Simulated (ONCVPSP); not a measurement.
# Te: generating and testing an ONCV potential

Task: generate the file, and judge it by its errors in other configurations, its logarithmic derivatives, its ghosts and its cutoff.

Method: ONCVPSP 4.0.1.1 (patched build), LDA (Perdew-Wang 92), scalar-relativistic.

### Step 1. The atom and the settings

The settings as typed:

```json
{
  "element": "tellurium (Te, Z = 52)",
  "type": "optimised norm-conserving Vanderbilt (ONCV)",
  "frozen core": "[Kr]",
  "valence charge": "16",
  "reference configuration": "4d10 5s2 5p4",
  "partial waves": "5s: rc 1.60 bohr, ncon 3, nbas 7, qcut 3.1 1/bohr, 2 projectors, debl 3.4 Ha; 5p: rc 2.20 bohr, ncon 4, nbas 8, qcut 3.2 1/bohr, 2 projectors, debl 0.9 Ha; 4d: rc 1.05 bohr, ncon 5, nbas 8, qcut 7.9 1/bohr, 2 projectors, debl 0.8 Ha",
  "local potential": "polynomial inside 0.80 bohr (lpopt 1, dvloc0 3 Ha)",
  "core correction": "polynomial model core, fcfact 0.2"
}
```

An earlier all-electron run gives the scale for the radii.

All-electron outer shells of the reference configuration (LDA (PZ), scalar-relativistic, ld1.x):

```csv
shell,level (eV),outermost node (bohr),outermost maximum (bohr)
4s,-163.99,0.38,0.70
4p,-114.19,0.38,0.74
4d,-41.70,0.36,0.81
5s,-15.36,0.91,1.77
5p,-6.12,1.00,2.17
```

### Step 2. Generating the potential

Te.dat

```
# ATOM AND REFERENCE CONFIGURATION
# atsym  z   nc   nv     iexc    psfile
  Te 52.00    8    3  -001012      upf
#
#   n    l    f
    1    0    2.00
    2    0    2.00
    2    1    6.00
    3    0    2.00
    3    1    6.00
    3    2   10.00
    4    0    2.00
    4    1    6.00
    4    2   10.00
    5    0    2.00
    5    1    4.00
#
# PSEUDOPOTENTIAL AND OPTIMIZATION
# lmax
    2
#
#   l,   rc,      ep,       ncon, nbas, qcut
    0    1.60    0.00    3    7    3.10
    1    2.20    0.00    4    8    3.20
    2    1.05    0.00    5    8    7.90
#
# LOCAL POTENTIAL
# lloc, lpopt,  rc(5),   dvloc0
    4    1    0.80    3.00
#
# VANDERBILT-KLEINMAN-BYLANDER PROJECTORs
# l, nproj, debl
    0    2    3.40
    1    2    0.90
    2    2    0.80
#
# MODEL CORE CHARGE
# icmod, fcfact, rcfact
    1    0.20    0.00
#
# LOG DERIVATIVE ANALYSIS
# epsh1, epsh2, depsh
   -3.00    5.00    0.02
#
# OUTPUT GRID
# rlmax, drl
    6.00    0.01
#
# TEST CONFIGURATIONS
# ncnf
    4
# nvcnf
#   n    l    f
    3
    4    2   10.00
    5    0    2.00
    5    1    3.00
#
    3
    4    2   10.00
    5    0    2.00
    5    1    2.00
#
    3
    4    2   10.00
    5    0    2.00
    5    1    1.00
#
    3
    4    2   10.00
    5    0    1.00
    5    1    5.00
#
```

Launch:

```
oncvpsp.x < Te.dat > Te.out
```

What the program wrote to Te.out (without the consistency checks and plot data):

```text
ONCVPSP  (Optimized Norm-Conservinng Vanderbilt PSeudopotential)
scalar-relativistic version 4.0.1.1, modified

#   n    l    f        energy (Ha)
    1    0    2.00    -1.1610376E+03
    2    0    2.00    -1.7808037E+02
    2    1    6.00    -1.5995325E+02
    3    0    2.00    -3.5419676E+01
    3    1    6.00    -2.9526763E+01
    3    2   10.00    -2.0590506E+01
    4    0    2.00    -6.0267154E+00
    4    1    6.00    -4.1966587E+00
    4    2   10.00    -1.5324685E+00
    5    0    2.00    -5.6438189E-01
    5    1    4.00    -2.2457914E-01

Reference configufation results
  iterations    25
  all-electron total energy (Ha)   -6.78884863D+03

Begin loop to  construct optimized pseudo wave functions
and semi-local pseudopoentials for all angular momenta

   Wellstate for l =  0  n =  7
     eigenvalue =   2.8356
     asymptotic potential =   3.3356
     half-point radius =  3.3136

Calculating optimized projector #   1

 for l=   0

    Fraction of norm inside rc  0.255889
    Optimizing pswf for qcut=   3.11 a_B^-1,  ecut=   4.84 Ha
    Residual kinetic energy error=  1.44D-02 Ha

    Energy error per electron        Cutoff
         Ha          eV             Ha
         0.01000     0.27211        5.38
         0.00100     0.02721       23.91
         0.00010     0.00272       48.54
         0.00001     0.00027       74.09

Calculating optimized projector #   2

 for l=   0

    Fraction of norm inside rc  0.094963
    Optimizing pswf for qcut=   3.11 a_B^-1,  ecut=   4.84 Ha
    Residual kinetic energy error=  1.83D-01 Ha

    Energy error per electron        Cutoff
         Ha          eV             Ha
         0.01000     0.27211       13.96
         0.00100     0.02721       57.68
         0.00010     0.00272      102.96

   Wellstate for l =  1  n =  6
     eigenvalue =   0.6754
     asymptotic potential =   1.1754
     half-point radius =  4.3556

Calculating optimized projector #   1

 for l=   1

    Fraction of norm inside rc  0.365037
    Optimizing pswf for qcut=   3.20 a_B^-1,  ecut=   5.11 Ha
    Residual kinetic energy error=  2.52D-03 Ha

    Energy error per electron        Cutoff
         Ha          eV             Ha
         0.01000     0.27211        1.89
         0.00100     0.02721       10.35
         0.00010     0.00272       37.36
         0.00001     0.00027       44.01

Calculating optimized projector #   2

 for l=   1

    Fraction of norm inside rc  0.214964
    Optimizing pswf for qcut=   3.20 a_B^-1,  ecut=   5.11 Ha
    Residual kinetic energy error=  4.69D-03 Ha

    Energy error per electron        Cutoff
         Ha          eV             Ha
         0.01000     0.27211        3.45
         0.00100     0.02721        9.72
         0.00010     0.00272       36.64
         0.00001     0.00027       56.95

WARNING wellstate: negative energy specified for n= 5 l=  2
WARNING scattering state with energy  0.25000000
WARNING will be used for the first projector

   Wellstate for l =  2  n =  5
     eigenvalue =   0.2500
     asymptotic potential =   0.7500
     half-point radius =  5.4560

Calculating optimized projector #   1

 for l=   2

    Fraction of norm inside rc  0.638217
    Optimizing pswf for qcut=   7.90 a_B^-1,  ecut=  31.24 Ha
    Residual kinetic energy error=  6.28D-02 Ha

    Energy error per electron        Cutoff
         Ha          eV             Ha
         0.01000     0.27211       57.50
         0.00100     0.02721      162.76
         0.00010     0.00272      196.30
         0.00001     0.00027      217.84

Calculating optimized projector #   2

 for l=   2

    Fraction of norm inside rc  0.030741
    Optimizing pswf for qcut=   7.90 a_B^-1,  ecut=  31.24 Ha
    Residual kinetic energy error=  5.85D-03 Ha

    Energy error per electron        Cutoff
         Ha          eV             Ha
         0.01000     0.27211       28.31
         0.00100     0.02721       39.68
         0.00010     0.00272       81.81
         0.00001     0.00027      235.59

Construct Vanderbilt / Kleinmman-Bylander projectors

B matrix Hermiticity error, ll=   0
   1   2   -2.9372E-04

  Orthonormal projector coefficients  1.6718E+01  2.0555E+00

B matrix Hermiticity error, ll=   1
   1   2    5.8047E-05

  Orthonormal projector coefficients  8.2596E+00  9.6984E-01

B matrix Hermiticity error, ll=   2
   1   2    2.0509E-04

  Orthonormal projector coefficients  6.7349E+02  3.7478E+00

Model core correction analysis
  based on d2Exc/dn_idn_j

d2excae - all-electron derivatives

   -2.381137D-02   -6.561100D-03   -3.324972D-03
   -6.560926D-03   -1.521667D-02   -9.478034D-03
   -3.324940D-03   -9.478445D-03   -6.238110D-03

d2excps - pseudofunction derivatives with no core correction

   -3.989634D-02   -8.393070D-03   -4.188235D-03
   -8.392961D-03   -1.631250D-02   -1.003611D-02
   -4.188259D-03   -1.003658D-02   -6.473154D-03

rms 2nd derivative error    5.465124E-03

Polynomial model core charge

d2excps - pseudofunction derivatives with core correction

   -2.964200D-02   -7.109443D-03   -3.591929D-03
   -7.109284D-03   -1.541954D-02   -9.584692D-03
   -3.591911D-03   -9.585110D-03   -6.238249D-03

rms 2nd derivative error    1.966497E-03

Pseudoatom total energy  -95.418951

Diagnostic tests using Vanderbilt-Kleinman-Bylander pseudopotentials
  1 or more projectors used as specified by nproj input data

   l    rcore       rmatch      e in        delta e   norm test  slope test

   0   1.6029055   1.6515731  -0.5643819   0.0000154   1.0000305   0.9998563
   0   1.6029055   1.6515731   2.8356181   0.0004424   1.0005180   1.0005180

   1   2.2009029   2.2677271  -0.2245791  -0.0000005   1.0000353   1.0000621
   1   2.2009029   2.2677271   0.6754209   0.0000013   1.0001421   1.0001421

   2   1.0545065   1.0865236  -1.5324685   0.0000179   1.0002240   1.0002911
   2   1.0545065   1.0865236   0.2500000   0.0000785   1.0004515   1.0004515

 Testing for bound ghosts
   n   l    E NL Schr. Eq   E Basis Diag.   E Cutoff

       0                       -6.760815     72.34  WARNING - GHOST(-)
   1   0       -0.564366       -0.556970     72.34

       1                       -2.691305     62.16  WARNING - GHOST(-)
   2   1       -0.224580       -0.221007     62.16

   3   2       -1.532451       -1.530252    309.75

 Testing for highly-localized positive-energy ghosts
       l    <radius>/rc     E Basis Diag.   E Cutoff

       0        0.888563        5.865549     72.34  WARNING - GHOST(+)

       2        0.331759      830.913384    309.75  WARNING - GHOST(+)

Test configuration 0

   n   l     f        eae           eps        diff
   1   0  2.0000-1161.03756277
   2   0  2.0000 -178.08037314
   2   1  6.0000 -159.95325207
   3   0  2.0000  -35.41967579
   3   1  6.0000  -29.52676293
   3   2 10.0000  -20.59050611
   4   0  2.0000   -6.02671542
   4   1  6.0000   -4.19665867
   4   2 10.0000   -1.53246850   -1.53245061    1.79D-05
   5   0  2.0000   -0.56438189   -0.56436645    1.54D-05
   5   1  4.0000   -0.22457914   -0.22457961   -4.68D-07

    Total energies and differences
      AE_ref= -6.78884863D+03  AE_tst= -6.78884863D+03  dif=  0.00D+00
      PS_ref= -9.54189514D+01  PS_tst= -9.54189514D+01  dif=  8.53D-14
      PSP excitation error= -8.53D-14

Test configuration 1

   n   l     f        eae           eps        diff
   1   0  2.0000-1161.37528791
   2   0  2.0000 -178.41636732
   2   1  6.0000 -160.28946660
   3   0  2.0000  -35.75500096
   3   1  6.0000  -29.86210869
   3   2 10.0000  -20.92583280
   4   0  2.0000   -6.36065536
   4   1  6.0000   -4.53038053
   4   2 10.0000   -1.86502905   -1.86362976    1.40D-03
   5   0  2.0000   -0.87217032   -0.87213785    3.25D-05
   5   1  3.0000   -0.51048183   -0.51050694   -2.51D-05

    Total energies and differences
      AE_ref= -6.78884863D+03  AE_tst= -6.78848445D+03  dif=  3.64D-01
      PS_ref= -9.54189514D+01  PS_tst= -9.50546659D+01  dif=  3.64D-01
      PSP excitation error= -1.07D-04

Test configuration 2

   n   l     f        eae           eps        diff
   1   0  2.0000-1161.76547374
   2   0  2.0000 -178.80329704
   2   1  6.0000 -160.67679536
   3   0  2.0000  -36.14057759
   3   1  6.0000  -30.24772134
   3   2 10.0000  -21.31142808
   4   0  2.0000   -6.74328311
   4   1  6.0000   -4.91253189
   4   2 10.0000   -2.24495376   -2.24144422    3.51D-03
   5   0  2.0000   -1.21529750   -1.21528152    1.60D-05
   5   1  2.0000   -0.83006381   -0.83017099   -1.07D-04

    Total energies and differences
      AE_ref= -6.78884863D+03  AE_tst= -6.78781678D+03  dif=  1.03D+00
      PS_ref= -9.54189514D+01  PS_tst= -9.43867602D+01  dif=  1.03D+00
      PSP excitation error= -3.43D-04

Test configuration 3

   n   l     f        eae           eps        diff
   1   0  2.0000-1162.19984462
   2   0  2.0000 -179.23271063
   2   1  6.0000 -161.10680634
   3   0  2.0000  -36.56783323
   3   1  6.0000  -30.67503008
   3   2 10.0000  -21.73872791
   4   0  2.0000   -7.16574582
   4   1  6.0000   -5.33420822
   4   2 10.0000   -2.66321378   -2.65701300    6.20D-03
   5   0  2.0000   -1.58529769   -1.58540654   -1.09D-04
   5   1  1.0000   -1.17541939   -1.17575387   -3.34D-04

    Total energies and differences
      AE_ref= -6.78884863D+03  AE_tst= -6.78681619D+03  dif=  2.03D+00
      PS_ref= -9.54189514D+01  PS_tst= -9.33857015D+01  dif=  2.03D+00
      PSP excitation error= -8.12D-04

Test configuration 4

   n   l     f        eae           eps        diff
   1   0  2.0000-1161.08962115
   2   0  2.0000 -178.13184347
   2   1  6.0000 -160.00448904
   3   0  2.0000  -35.47186302
   3   1  6.0000  -29.57889695
   3   2 10.0000  -20.64258140
   4   0  2.0000   -6.07801363
   4   1  6.0000   -4.24755510
   4   2 10.0000   -1.58142984   -1.58127534    1.54D-04
   5   0  1.0000   -0.59226123   -0.59213511    1.26D-04
   5   1  5.0000   -0.24448928   -0.24444989    3.94D-05

    Total energies and differences
      AE_ref= -6.78884863D+03  AE_tst= -6.78850481D+03  dif=  3.44D-01
      PS_ref= -9.54189514D+01  PS_tst= -9.50751678D+01  dif=  3.44D-01
      PSP excitation error=  3.25D-05
```

It took 3.8 s on 1 thread of Neoverse-V2, shared host.

The projector energies used in the d channel were -1.532, 0.250 Ha; the program set a typed value aside.

Partial waves on a coarse radial grid (AE all-electron, PS pseudo):

```
r (bohr)    4d AE   4d PS    5p AE   5p PS
   0.110  -0.4046  0.0159  -0.0388  0.0040
   0.220  -0.5706  0.1039   0.1994  0.0152
   0.330  -0.1674  0.2842   0.0863  0.0326
   0.440   0.3624  0.5568  -0.1357  0.0553
   0.550   0.7731  0.8532  -0.2817  0.0837
   0.660   1.0105  1.0511  -0.3131  0.1187
   0.770   1.1015  1.1152  -0.2547  0.1607
   0.880   1.0930  1.0943  -0.1439  0.2083
   0.990   1.0261  1.0258  -0.0110  0.2592
   1.100   0.9297  0.9295   0.1238  0.3107
   1.210   0.8225  0.8223   0.2488  0.3619
   1.320   0.7156  0.7154   0.3582  0.4134
   1.430   0.6152  0.6150   0.4500  0.4662
   1.540   0.5242  0.5241   0.5239  0.5198
   1.650   0.4437  0.4436   0.5811  0.5711
   1.760   0.3737  0.3736   0.6234  0.6155
   1.870   0.3134  0.3134   0.6526  0.6489
   1.980   0.2621  0.2621   0.6707  0.6697
   2.090   0.2186  0.2186   0.6793  0.6792
   2.200   0.1820  0.1820   0.6801  0.6801
   2.310   0.1512  0.1512   0.6746  0.6746
   2.420   0.1255  0.1255   0.6640  0.6640
   2.530   0.1041  0.1041   0.6493  0.6493
   2.640   0.0862  0.0862   0.6316  0.6315
   2.750   0.0714  0.0713   0.6114  0.6114
   2.860   0.0590  0.0590   0.5896  0.5896
```

Densities times 4π (e/bohr³); a dash where the program caps the true core:

```
r (bohr)  pseudo valence  true core  model core
   0.110          0.2634          –       20.81
   0.330           7.517          –       20.09
   0.550           24.26      54.89       17.07
   0.770           21.34      23.17       11.76
   0.990            11.3      8.093       6.099
   1.210           5.367      2.282       2.204
   1.430           2.751     0.5862      0.5862
   1.650           1.659     0.1449      0.1449
   1.870           1.126    0.03528     0.03528
   2.090          0.7921   0.008567    0.008567
   2.310          0.5593   0.002084    0.002084
   2.530           0.394  0.0005098   0.0005098
   2.750          0.2762  0.0001253   0.0001253
```

### Step 3. Transferability, from the output's test configurations

Excitation and ionisation energies from 4d10 5s2 5p4, with the error of the potential.

```csv
valence configuration,charge,ΔE all-electron (eV),error AE − PS (meV)
4d10 5s2 5p3,+1,9.910,-2.9
4d10 5s2 5p2,+2,28.078,-9.3
4d10 5s2 5p1,+3,55.305,-22
4d10 5s1 5p5,0,9.356,+0.9
```

### Step 4. Logarithmic derivatives

Taken from the files of the generation run. The phase is arctan(r·R′/R) of the radial function R, unwrapped, with energies in Ha. A pole is an energy at which the radial function vanishes at the test radius. The pseudo phase is shifted by a multiple of π to meet the all-electron one at the reference energy. Levels narrower than the energy grid can be missing from the poles. The last column is the largest difference on the grid between −0.5 and +0.5 Ha.

| channel | radius (bohr) | reference (Ha) | poles AE | poles PS | window around the reference with phases within 0.05 rad (Ha) | largest difference near zero (rad) |
| --- | --- | --- | --- | --- | --- | --- |
| s | 1.62 | -0.56 | 3.81 | 3.78 | the whole range | 0.001 |
| p | 2.23 | -0.22 | 1.31 | -2.68, 1.31 | -2.7 to 3.1 | 0.000 |
| d | 1.07 | -1.53 | 2.02 | 2.02 | the whole range | 0.000 |

Phases (rad) along the scan:

```
E (Ha)    s AE    s PS    d AE    d PS
 -2.98   1.132   1.120  -0.355  -0.355
 -2.54   1.047   1.037  -0.664  -0.664
 -2.10   0.920   0.912  -0.900  -0.900
 -1.66   0.711   0.705  -1.071  -1.071
 -1.22   0.351   0.348  -1.194  -1.194
 -0.78  -0.183  -0.183  -1.285  -1.285
 -0.34  -0.682  -0.682  -1.356  -1.356
  0.10  -0.995  -0.996  -1.412  -1.412
  0.54  -1.178  -1.179  -1.458  -1.458
  0.98  -1.292  -1.293  -1.497  -1.497
  1.42  -1.369  -1.370  -1.530  -1.530
  1.86  -1.426  -1.426  -1.561  -1.561
  2.30  -1.469  -1.469  -1.588  -1.588
  2.74  -1.504  -1.504  -1.614  -1.614
  3.18  -1.534  -1.534  -1.639  -1.639
  3.62  -1.560  -1.561  -1.663  -1.663
  4.06  -1.585  -1.588  -1.688  -1.688
  4.50  -1.608  -1.616  -1.713  -1.713
  4.94  -1.631  -1.652  -1.739  -1.740
```

### Step 5. Convergence and ghost test

From the same output: the cutoffs (Ha) at which the residual kinetic energy of the hardest occupied pseudo-wave falls to 1 and 0.1 mHa per electron are 163 Ha and 196 Ha.

The program's own ghost test: GHOST(-) flagged for s at -184.0 eV, p at -73.2 eV; GHOST(+) flagged for s at 159.6 eV, d at 22610.3 eV.

Cutoff (Ha) at which the first wave of each channel reaches a given error (Ha per electron):

```
  error     s     p      d
1.0e-02   5.4   1.9   57.5
3.2e-03  11.3   4.7  123.7
1.0e-03  23.9  10.4  162.8
3.2e-04  42.3  24.3  182.2
1.0e-04  48.5  37.4  196.3
3.2e-05  55.1  41.2  208.2
1.0e-05  74.1  44.0  217.8
```

### Step 6. Summary of results

| quantity | value |
| --- | --- |
| cutoffs for 1 and 0.1 mHa per electron, occupied waves | 163 Ha and 196 Ha |
| bound ghosts | s at -183.97 eV, p at -73.23 eV |
| GHOST(+) flags | s at 160 eV (1 near or above the test basis's cutoff) |
| largest test error (AE − PS) | -22 meV, for 4d10 5s2 5p1 |
| largest phase difference near zero energy, channels read | 0.001 rad |
| rms error of d²Exc/dn², without and with the model core | 5.47 and 1.97 mHa |
| projector energies reset by the program | d: -1.532, 0.250 Ha |

**Reading.** It has a bound ghost (s, p), a state that the atom doesn't have, and that rules the file out. By total energies transferability is good: the largest error is 22 meV on 55.3 eV, for 4d10 5s2 5p1. Atomic tests can pass in spite of a ghost, since they solve only for the levels asked. The potential is very hard: the looser tolerance needs 163 Ha. At the looser tolerance the 4d wave is the slowest; 5s needs 24 Ha. Near zero energy the phases of the channels with partial waves agree within 0.001 rad. The pseudo curves have a pole with no partner nearby in the atom's: p at -2.68 Ha. The program also flags highly localised states, GHOST(+) (s). All of this concerns the isolated atom, not yet a solid.
